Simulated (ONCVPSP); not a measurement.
# Pseudopotential generation for tungsten: ONCV, PBE

Do these settings give a usable potential? It is generated, then checked for transferability, scattering, ghosts and hardness.

The numbers are computed with ONCVPSP 4.0.1.1 (patched build) (PBE, scalar-relativistic, spin-unpolarised reference atom).

## Step 1: Starting point

Typed settings, in words:

| Property | Result |
| --- | --- |
| element | tungsten (W, Z = 74) |
| type | optimised norm-conserving Vanderbilt (ONCV) |
| frozen core | [Kr] 4d10 |
| valence charge | 28 |
| reference configuration | 4f14 5s2 5p6 5d4 6s2 |
| partial waves | 5s+6s: rc 1.65 bohr, ncon 4, nbas 7, qcut 8.8 1/bohr, 3 projectors, debl 3.7 Ha; 5p: rc 1.95 bohr, ncon 4, nbas 8, qcut 6.8 1/bohr, 2 projectors, debl 2.9 Ha; 5d: rc 2.35 bohr, ncon 5, nbas 10, qcut 8 1/bohr, 2 projectors, debl 2.6 Ha; 4f: rc 1.00 bohr, ncon 5, nbas 10, qcut 20.7 1/bohr, 2 projectors, debl 3.8 Ha |
| local potential | polynomial inside 0.80 bohr (lpopt 5, dvloc0 4 Ha) |
| core correction | Teter function, fcfact 3.25, rcfact 1.5 |

## Step 2: Generating the potential

Input file W.dat:

```
# ATOM AND REFERENCE CONFIGURATION
# atsym  z   nc   nv     iexc    psfile
  W 74.00    9    5        4      upf
#
#   n    l    f
    1    0    2.00
    2    0    2.00
    2    1    6.00
    3    0    2.00
    3    1    6.00
    3    2   10.00
    4    0    2.00
    4    1    6.00
    4    2   10.00
    4    3   14.00
    5    0    2.00
    5    1    6.00
    5    2    4.00
    6    0    2.00
#
# PSEUDOPOTENTIAL AND OPTIMIZATION
# lmax
    3
#
#   l,   rc,      ep,       ncon, nbas, qcut
    0    1.65    0.00    4    7    8.80
    1    1.95    0.00    4    8    6.80
    2    2.35    0.00    5   10    8.00
    3    1.00    0.00    5   10   20.70
#
# LOCAL POTENTIAL
# lloc, lpopt,  rc(5),   dvloc0
    4    5    0.80    4.00
#
# VANDERBILT-KLEINMAN-BYLANDER PROJECTORs
# l, nproj, debl
    0    3    3.70
    1    2    2.90
    2    2    2.60
    3    2    3.80
#
# MODEL CORE CHARGE
# icmod, fcfact, rcfact
    3    3.25    1.50
#
# LOG DERIVATIVE ANALYSIS
# epsh1, epsh2, depsh
   -4.00    5.00    0.02
#
# OUTPUT GRID
# rlmax, drl
    6.00    0.01
#
# TEST CONFIGURATIONS
# ncnf
    4
# nvcnf
#   n    l    f
    5
    4    3   14.00
    5    0    2.00
    5    1    6.00
    5    2    4.00
    6    0    1.00
#
    5
    4    3   14.00
    5    0    2.00
    5    1    6.00
    5    2    4.00
    6    0    0.00
#
    5
    4    3   14.00
    5    0    2.00
    5    1    6.00
    5    2    3.00
    6    0    0.00
#
    5
    4    3   13.00
    5    0    2.00
    5    1    6.00
    5    2    5.00
    6    0    1.00
#
```

Started as:

```console
oncvpsp.x < W.dat > W.out
```

The output, W.out (without the consistency checks and plot data):

```text
ONCVPSP  (Optimized Norm-Conservinng Vanderbilt PSeudopotential)
scalar-relativistic version 4.0.1.1, modified

#   n    l    f        energy (Ha)
    1    0    2.00    -2.5540165E+03
    2    0    2.00    -4.4081250E+02
    2    1    6.00    -3.8546869E+02
    3    0    2.00    -1.0152223E+02
    3    1    6.00    -8.5135760E+01
    3    2   10.00    -6.6302367E+01
    4    0    2.00    -2.0944040E+01
    4    1    6.00    -1.5570103E+01
    4    2   10.00    -8.7621447E+00
    4    3   14.00    -1.2203271E+00
    5    0    2.00    -2.9058909E+00
    5    1    6.00    -1.5876493E+00
    5    2    4.00    -1.6464925E-01
    6    0    2.00    -2.0995059E-01

Reference configufation results
  iterations    36
  all-electron total energy (Ha)   -1.61425134D+04

Begin loop to  construct optimized pseudo wave functions
and semi-local pseudopoentials for all angular momenta

   Wellstate for l =  0  n =  8
     eigenvalue =   3.4900
     asymptotic potential =   3.9900
     half-point radius =  3.3907

Calculating optimized projector #   1

 for l=   0

    Fraction of norm inside rc  0.936817
    Optimizing pswf for qcut=   8.80 a_B^-1,  ecut=  38.72 Ha
    Residual kinetic energy error=  2.46D-07 Ha

    Energy error per electron        Cutoff
         Ha          eV             Ha
         0.01000     0.27211       19.11
         0.00100     0.02721       24.66
         0.00010     0.00272       28.84
         0.00001     0.00027       32.62

Calculating optimized projector #   2

 for l=   0

    Fraction of norm inside rc  0.054696
    Optimizing pswf for qcut=   8.80 a_B^-1,  ecut=  38.72 Ha
    Residual kinetic energy error=  9.62D-08 Ha

    Energy error per electron        Cutoff
         Ha          eV             Ha
         0.01000     0.27211       15.54
         0.00100     0.02721       22.34
         0.00010     0.00272       27.76
         0.00001     0.00027       32.15

Calculating optimized projector #   3

 for l=   0

    Fraction of norm inside rc  0.092096
    Optimizing pswf for qcut=   8.80 a_B^-1,  ecut=  38.72 Ha
    Residual kinetic energy error=  1.76D-06 Ha

    Energy error per electron        Cutoff
         Ha          eV             Ha
         0.01000     0.27211       20.90
         0.00100     0.02721       27.14
         0.00010     0.00272       32.17
         0.00001     0.00027       36.04

   Wellstate for l =  1  n =  7
     eigenvalue =   1.3124
     asymptotic potential =   1.8124
     half-point radius =  4.0628

Calculating optimized projector #   1

 for l=   1

    Fraction of norm inside rc  0.931218
    Optimizing pswf for qcut=   6.80 a_B^-1,  ecut=  23.11 Ha
    Residual kinetic energy error=  4.82D-07 Ha

    Energy error per electron        Cutoff
         Ha          eV             Ha
         0.01000     0.27211        8.98
         0.00100     0.02721       11.31
         0.00010     0.00272       13.28
         0.00001     0.00027       15.39

Calculating optimized projector #   2

 for l=   1

    Fraction of norm inside rc  0.119527
    Optimizing pswf for qcut=   6.80 a_B^-1,  ecut=  23.11 Ha
    Residual kinetic energy error=  8.59D-06 Ha

    Energy error per electron        Cutoff
         Ha          eV             Ha
         0.01000     0.27211        8.22
         0.00100     0.02721       10.72
         0.00010     0.00272       18.02
         0.00001     0.00027       23.17

   Wellstate for l =  2  n =  7
     eigenvalue =   2.4354
     asymptotic potential =   2.9354
     half-point radius =  3.7193

Calculating optimized projector #   1

 for l=   2

    Fraction of norm inside rc  0.692943
    Optimizing pswf for qcut=   8.00 a_B^-1,  ecut=  32.00 Ha
    Residual kinetic energy error=  2.06D-09 Ha

    Energy error per electron        Cutoff
         Ha          eV             Ha
         0.01000     0.27211       10.79
         0.00100     0.02721       14.51
         0.00010     0.00272       17.76
         0.00001     0.00027       20.44

Calculating optimized projector #   2

 for l=   2

    Fraction of norm inside rc  0.249736
    Optimizing pswf for qcut=   8.00 a_B^-1,  ecut=  32.00 Ha
    Residual kinetic energy error=  1.73D-08 Ha

    Energy error per electron        Cutoff
         Ha          eV             Ha
         0.01000     0.27211       12.96
         0.00100     0.02721       16.42
         0.00010     0.00272       19.89
         0.00001     0.00027       24.42

   Wellstate for l =  3  n =  6
     eigenvalue =   2.5797
     asymptotic potential =   3.0797
     half-point radius =  3.1707

Calculating optimized projector #   1

 for l=   3

    Fraction of norm inside rc  0.898977
    Optimizing pswf for qcut=  20.71 a_B^-1,  ecut= 214.40 Ha
    Residual kinetic energy error=  2.85D-07 Ha

    Energy error per electron        Cutoff
         Ha          eV             Ha
         0.01000     0.27211      148.51
         0.00100     0.02721      168.69
         0.00010     0.00272      184.73
         0.00001     0.00027      197.40

Calculating optimized projector #   2

 for l=   3

    Fraction of norm inside rc  0.037498
    Optimizing pswf for qcut=  20.71 a_B^-1,  ecut= 214.40 Ha
    Residual kinetic energy error=  3.34D-07 Ha

    Energy error per electron        Cutoff
         Ha          eV             Ha
         0.01000     0.27211      130.35
         0.00100     0.02721      157.19
         0.00010     0.00272      178.28
         0.00001     0.00027      194.45

Construct Vanderbilt / Kleinmman-Bylander projectors

B matrix Hermiticity error, ll=   0
   1   2    3.6066E-04
   1   3    9.4355E-04
   2   3   -2.0226E-04

  Orthonormal projector coefficients  2.5937E+01  4.3937E+00  4.7852E-01

B matrix Hermiticity error, ll=   1
   1   2   -3.7576E-04

  Orthonormal projector coefficients  1.4751E+01  1.2151E+00

B matrix Hermiticity error, ll=   2
   1   2   -2.2322E-04

  Orthonormal projector coefficients  9.9466E+00  8.2736E-01

B matrix Hermiticity error, ll=   3
   1   2   -9.1422E-04

  Orthonormal projector coefficients -3.4666E+01 -1.0927E+01

Model core correction analysis
  based on d2Exc/dn_idn_j

d2excae - all-electron derivatives

   -2.513205D-02   -1.148808D-02   -8.033145D-03   -2.675293D-03
   -8.675690D-04
   -1.148793D-02   -2.864947D-02   -2.496484D-02   -1.054594D-02
   -1.580830D-03
   -8.033045D-03   -2.496484D-02   -2.512009D-02   -1.429828D-02
   -2.556739D-03
   -2.675264D-03   -1.054592D-02   -1.429828D-02   -1.789952D-02
   -1.296839D-02
   -8.675530D-04   -1.580716D-03   -2.556396D-03   -1.296653D-02
   -2.405101D-02

d2excps - pseudofunction derivatives with no core correction

   -4.648674D-02   -1.654177D-02   -1.192485D-02   -2.901983D-03
   -1.328765D-03
   -1.654166D-02   -2.936243D-02   -2.527884D-02   -1.117428D-02
   -1.641306D-03
   -1.192482D-02   -2.527893D-02   -2.435464D-02   -1.432849D-02
   -2.677549D-03
   -2.901958D-03   -1.117430D-02   -1.432847D-02   -1.809997D-02
   -1.301392D-02
   -1.328761D-03   -1.641197D-03   -2.677207D-03   -1.301207D-02
   -2.406014D-02

rms 2nd derivative error    4.647950E-03

rmatch, rhocmatch    0.6119   73.4430

Teter function model core charge with specified parameters

d2excps - pseudofunction derivatives with core correction

   -3.178239D-02   -1.272427D-02   -9.441915D-03   -2.605425D-03
   -9.653159D-04
   -1.272416D-02   -2.582460D-02   -2.296361D-02   -1.075885D-02
   -1.353787D-03
   -9.441844D-03   -2.296363D-02   -2.284734D-02   -1.406481D-02
   -2.489845D-03
   -2.605396D-03   -1.075883D-02   -1.406476D-02   -1.805749D-02
   -1.298065D-02
   -9.653004D-04   -1.353665D-03   -2.489500D-03   -1.297880D-02
   -2.403472D-02

rms 2nd derivative error    1.706154E-03

Pseudoatom total energy -367.418177

Diagnostic tests using Vanderbilt-Kleinman-Bylander pseudopotentials
  1 or more projectors used as specified by nproj input data

   l    rcore       rmatch      e in        delta e   norm test  slope test

   0   1.6517728   1.7019242  -2.9058909   0.0000057   1.0002237   1.0002176
   0   1.6517728   1.7019242  -0.2099506   0.0000056   1.0000533   1.0000398
   0   1.6517728   1.7019242   3.4900494   0.0001165   1.0004011   1.0004011

   1   1.9529618   2.0122580  -1.5876493  -0.0000005   1.0001279   1.0001285
   1   1.9529618   2.0122580   1.3123507   0.0000296   1.0002648   1.0002648

   2   2.3508838   2.4222617  -0.1646492  -0.0000001   1.0000427   1.0000488
   2   2.3508838   2.4222617   2.4353508   0.0000364   1.0001661   1.0001661

   3   1.0053514   1.0358761  -1.2203271  -0.0000190   1.0004925   1.0005101
   3   1.0053514   1.0358761   2.5796729   0.0002341   1.0006840   1.0006840

 Testing for bound ghosts
   n   l    E NL Schr. Eq   E Basis Diag.   E Cutoff

       0                       -7.635425     96.89  WARNING - GHOST(-)
   1   0       -2.905885       -2.905876     96.89
   2   0       -0.209945       -0.150648     96.89

   2   1       -1.587650       -1.587641     79.82

   3   2       -0.164649       -0.163693    100.30

   4   3       -1.220346       -1.219791    605.09

 Testing for highly-localized positive-energy ghosts
       l    <radius>/rc     E Basis Diag.   E Cutoff

       1        0.721278        3.502646     79.82  WARNING - GHOST(+)

Test configuration 0

   n   l     f        eae           eps        diff
   1   0  2.0000-2554.01648257
   2   0  2.0000 -440.81249975
   2   1  6.0000 -385.46869021
   3   0  2.0000 -101.52222840
   3   1  6.0000  -85.13576036
   3   2 10.0000  -66.30236720
   4   0  2.0000  -20.94403960
   4   1  6.0000  -15.57010256
   4   2 10.0000   -8.76214472
   4   3 14.0000   -1.22032709   -1.22034607   -1.90D-05
   5   0  2.0000   -2.90589091   -2.90588519    5.73D-06
   5   1  6.0000   -1.58764932   -1.58764985   -5.35D-07
   5   2  4.0000   -0.16464925   -0.16464935   -1.02D-07
   6   0  2.0000   -0.20995059   -0.20994499    5.60D-06

    Total energies and differences
      AE_ref= -1.61425134D+04  AE_tst= -1.61425134D+04  dif=  0.00D+00
      PS_ref= -3.67418177D+02  PS_tst= -3.67418177D+02  dif= -1.60D-10
      PSP excitation error=  1.60D-10

Test configuration 1

   n   l     f        eae           eps        diff
   1   0  2.0000-2554.29339267
   2   0  2.0000 -441.08744223
   2   1  6.0000 -385.74369191
   3   0  2.0000 -101.79738334
   3   1  6.0000  -85.41091876
   3   2 10.0000  -66.57739252
   4   0  2.0000  -21.21929772
   4   1  6.0000  -15.84531711
   4   2 10.0000   -9.03722917
   4   3 14.0000   -1.49534176   -1.49673707   -1.40D-03
   5   0  2.0000   -3.18114191   -3.18144949   -3.08D-04
   5   1  6.0000   -1.86379527   -1.86390763   -1.12D-04
   5   2  4.0000   -0.43098130   -0.43093013    5.12D-05
   6   0  1.0000   -0.44766545   -0.44770325   -3.78D-05

    Total energies and differences
      AE_ref= -1.61425134D+04  AE_tst= -1.61421869D+04  dif=  3.26D-01
      PS_ref= -3.67418177D+02  PS_tst= -3.67091581D+02  dif=  3.27D-01
      PSP excitation error= -1.33D-04

Test configuration 2

   n   l     f        eae           eps        diff
   1   0  2.0000-2554.61257383
   2   0  2.0000 -441.40399517
   2   1  6.0000 -386.06033646
   3   0  2.0000 -102.11383988
   3   1  6.0000  -85.72738216
   3   2 10.0000  -66.89373317
   4   0  2.0000  -21.53583630
   4   1  6.0000  -16.16181158
   4   2 10.0000   -9.35356450
   4   3 14.0000   -1.81143461   -1.81440994   -2.98D-03
   5   0  2.0000   -3.49679521   -3.49747265   -6.77D-04
   5   1  6.0000   -2.17922323   -2.17948072   -2.57D-04
   5   2  4.0000   -0.73062511   -0.73050599    1.19D-04

    Total energies and differences
      AE_ref= -1.61425134D+04  AE_tst= -1.61416107D+04  dif=  9.03D-01
      PS_ref= -3.67418177D+02  PS_tst= -3.66515095D+02  dif=  9.03D-01
      PSP excitation error= -3.96D-04

Test configuration 3

   n   l     f        eae           eps        diff
   1   0  2.0000-2555.09139038
   2   0  2.0000 -441.88462466
   2   1  6.0000 -386.54100199
   3   0  2.0000 -102.59157382
   3   1  6.0000  -86.20512918
   3   2 10.0000  -67.37199265
   4   0  2.0000  -22.01305344
   4   1  6.0000  -16.63916079
   4   2 10.0000   -9.83111873
   4   3 14.0000   -2.28795387   -2.28768082    2.73D-04
   5   0  2.0000   -3.96754052   -3.96751627    2.43D-05
   5   1  6.0000   -2.63955155   -2.63962603   -7.45D-05
   5   2  3.0000   -1.14320517   -1.14310113    1.04D-04

    Total energies and differences
      AE_ref= -1.61425134D+04  AE_tst= -1.61406779D+04  dif=  1.84D+00
      PS_ref= -3.67418177D+02  PS_tst= -3.65582292D+02  dif=  1.84D+00
      PSP excitation error= -4.20D-04

Test configuration 4

   n   l     f        eae           eps        diff
   1   0  2.0000-2554.65039050
   2   0  2.0000 -441.47492719
   2   1  6.0000 -386.12662729
   3   0  2.0000 -102.23656027
   3   1  6.0000  -85.84919943
   3   2 10.0000  -67.01093925
   4   0  2.0000  -21.61730103
   4   1  6.0000  -16.23071790
   4   2 10.0000   -9.40713913
   4   3 13.0000   -1.83278110   -1.83819183   -5.41D-03
   5   0  2.0000   -3.33550736   -3.34425914   -8.75D-03
   5   1  6.0000   -1.97976941   -1.99039354   -1.06D-02
   5   2  5.0000   -0.47808006   -0.47553720    2.54D-03
   6   0  1.0000   -0.45896348   -0.46073919   -1.78D-03

    Total energies and differences
      AE_ref= -1.61425134D+04  AE_tst= -1.61409767D+04  dif=  1.54D+00
      PS_ref= -3.67418177D+02  PS_tst= -3.65878887D+02  dif=  1.54D+00
      PSP excitation error= -2.61D-03
```

Wall time 9.8 s (1 thread of Neoverse-N1, shared host).

Partial waves on a coarse radial grid (AE all-electron, PS pseudo):

```csv
r (bohr),5s AE,5s PS,5d AE,5d PS
0.118,0.3098,0.0623,0.2135,0.0023
0.235,-0.0699,0.1581,-0.0759,0.0171
0.353,-0.6230,0.3067,-0.3134,0.0542
0.470,-0.3104,0.4992,-0.2722,0.1168
0.588,0.2926,0.7107,-0.0833,0.2037
0.705,0.7796,0.8994,0.1352,0.3058
0.822,1.0558,1.0329,0.3305,0.4133
0.940,1.1509,1.0922,0.4862,0.5160
1.058,1.1210,1.0748,0.5988,0.6037
1.175,1.0215,0.9971,0.6730,0.6700
1.292,0.8910,0.8818,0.7170,0.7139
1.410,0.7525,0.7503,0.7378,0.7367
1.528,0.6214,0.6211,0.7410,0.7414
1.645,0.5056,0.5055,0.7317,0.7326
1.763,0.4054,0.4053,0.7135,0.7144
1.880,0.3226,0.3225,0.6898,0.6902
1.998,0.2542,0.2541,0.6621,0.6622
2.115,0.1995,0.1994,0.6325,0.6325
2.232,0.1558,0.1558,0.6020,0.6020
2.350,0.1209,0.1209,0.5709,0.5709
2.468,0.0936,0.0935,0.5401,0.5401
2.585,0.0723,0.0723,0.5102,0.5102
2.702,0.0558,0.0558,0.4812,0.4811
2.820,0.0429,0.0428,0.4529,0.4529
2.938,0.0329,0.0328,0.4258,0.4258
3.055,0.0252,0.0252,0.4001,0.4001
```

Densities times 4π (e/bohr³); a dash where the program caps the true core:

```csv
r (bohr),pseudo valence,true core,model core
0.118,2.282,–,226.5
0.353,133.3,364.7,148.5
0.588,84.76,90.15,61.53
0.822,25.5,10.3,14.7
1.058,12.37,1.01,1.52
1.292,6.348,0.1024,0.0203
1.528,3.182,0.01053,0.00503
1.763,1.64,0.001128,0.0002738
1.998,0.9159,0.0001247,0.0002271
2.232,0.5637,1.425e-05,1.446e-05
2.468,0.3717,1.662e-06,2.373e-05
2.702,0.2571,2e-07,1.285e-06
2.938,0.1814,0,0
```

## Step 3: Transferability, from the output's test configurations

The tests as a table, with energies relative to 4f14 5s2 5p6 5d4 6s2.

| valence configuration | charge | ΔE all-electron (eV) | error AE − PS (meV) |
| --- | --- | --- | --- |
| 4f14 5s2 5p6 5d4 6s1 | +1 | 8.884 | -3.6 |
| 4f14 5s2 5p6 5d4 6s0 | +2 | 24.563 | -11 |
| 4f14 5s2 5p6 5d3 6s0 | +3 | 49.946 | -11 |
| 4f13 5s2 5p6 5d5 6s1 | +1 | 41.815 | -71 |

## Step 4: Logarithmic derivatives

Taken from the files of the generation run. The phase is arctan(r·R′/R) of the radial function R, unwrapped, with energies in Ha. A pole is an energy at which the radial function vanishes at the test radius. The pseudo phase is shifted by a multiple of π to meet the all-electron one at the reference energy. Levels narrower than the energy grid can be missing from the poles. The last column is the largest difference on the grid between −0.5 and +0.5 Ha.

| channel | radius (bohr) | reference (Ha) | poles AE | poles PS | window around the reference with phases within 0.05 rad (Ha) | largest difference near zero (rad) |
| --- | --- | --- | --- | --- | --- | --- |
| s | 1.67 | -0.21 | -2.38 | -2.38 | the whole range | 0.000 |
| p | 1.98 | -1.59 | -1.23 | -1.23, 3.38 | below 3.3 | 0.000 |
| d | 2.38 | -0.16 | 0.31, 4.42 | 0.31, 4.41 | the whole range | 0.000 |
| f | 1.02 | -1.22 | -0.27 | -0.27 | the whole range | 0.000 |

Phases (rad) along the scan:

```csv
E (Ha),p AE,p PS,f AE,f PS
-3.98,1.301,1.301,0.953,0.953
-3.50,1.260,1.260,0.837,0.837
-3.02,1.190,1.190,0.638,0.638
-2.54,1.030,1.030,0.265,0.265
-2.06,0.261,0.260,-0.368,-0.368
-1.58,-1.324,-1.324,-0.961,-0.961
-1.10,-1.623,-1.623,-1.295,-1.295
-0.62,-1.754,-1.754,-1.480,-1.480
-0.14,-1.871,-1.871,-1.598,-1.598
0.34,-2.035,-2.035,-1.684,-1.684
0.82,-2.363,-2.363,-1.755,-1.755
1.30,-3.143,-3.143,-1.820,-1.820
1.78,-3.959,-3.960,-1.883,-1.883
2.26,-4.303,-4.306,-1.951,-1.951
2.74,-4.458,-4.465,-2.027,-2.027
3.22,-4.545,-4.576,-2.118,-2.118
3.70,-4.602,-7.711,-2.231,-2.231
4.18,-4.644,-7.771,-2.378,-2.377
4.66,-4.677,-7.807,-2.572,-2.571
```

## Step 5: Plane-wave cutoff and ghosts

From the same output: the cutoffs (Ha) at which the residual kinetic energy of the hardest occupied pseudo-wave falls to 1 and 0.1 mHa per electron are 169 Ha and 185 Ha.

The program's own ghost test: GHOST(-) flagged for s at -207.8 eV; GHOST(+) flagged for p at 95.3 eV.

Cutoff (Ha) at which the first wave of each channel reaches a given error (Ha per electron):

```csv
error,s,p,d,f
1.0e-02,19.1,9.0,10.8,148.5
3.2e-03,22.0,10.2,12.7,159.1
1.0e-03,24.7,11.3,14.5,168.7
3.2e-04,26.9,12.4,16.2,177.2
1.0e-04,28.8,13.3,17.8,184.7
3.2e-05,30.8,14.2,19.1,191.5
1.0e-05,32.6,15.4,20.4,197.4
```

## Step 6: Results

| quantity | value |
| --- | --- |
| cutoffs for 1 and 0.1 mHa per electron, occupied waves | 169 Ha and 185 Ha |
| bound ghosts | s at -207.77 eV |
| GHOST(+) flags | p at 95 eV |
| largest test error (AE − PS) | -71 meV, for 4f13 5s2 5p6 5d5 6s1 |
| largest phase difference near zero energy, channels read | 0.000 rad |
| rms error of d²Exc/dn², without and with the model core | 4.65 and 1.71 mHa |

What this shows: It has a bound ghost (s), a state that the atom doesn't have, and that rules the file out. The worst unpolarised test, 4f13 5s2 5p6 5d5 6s1, is off by 71 meV on 41.8 eV; by total energies transferability rates as fair. The potential is very hard: the looser tolerance needs 169 Ha. At the looser tolerance the 4f wave is the slowest; 5s needs 25 Ha. Near zero energy the phases of the channels with partial waves agree within 0.001 rad. The program also flags highly localised states, GHOST(+) (p).
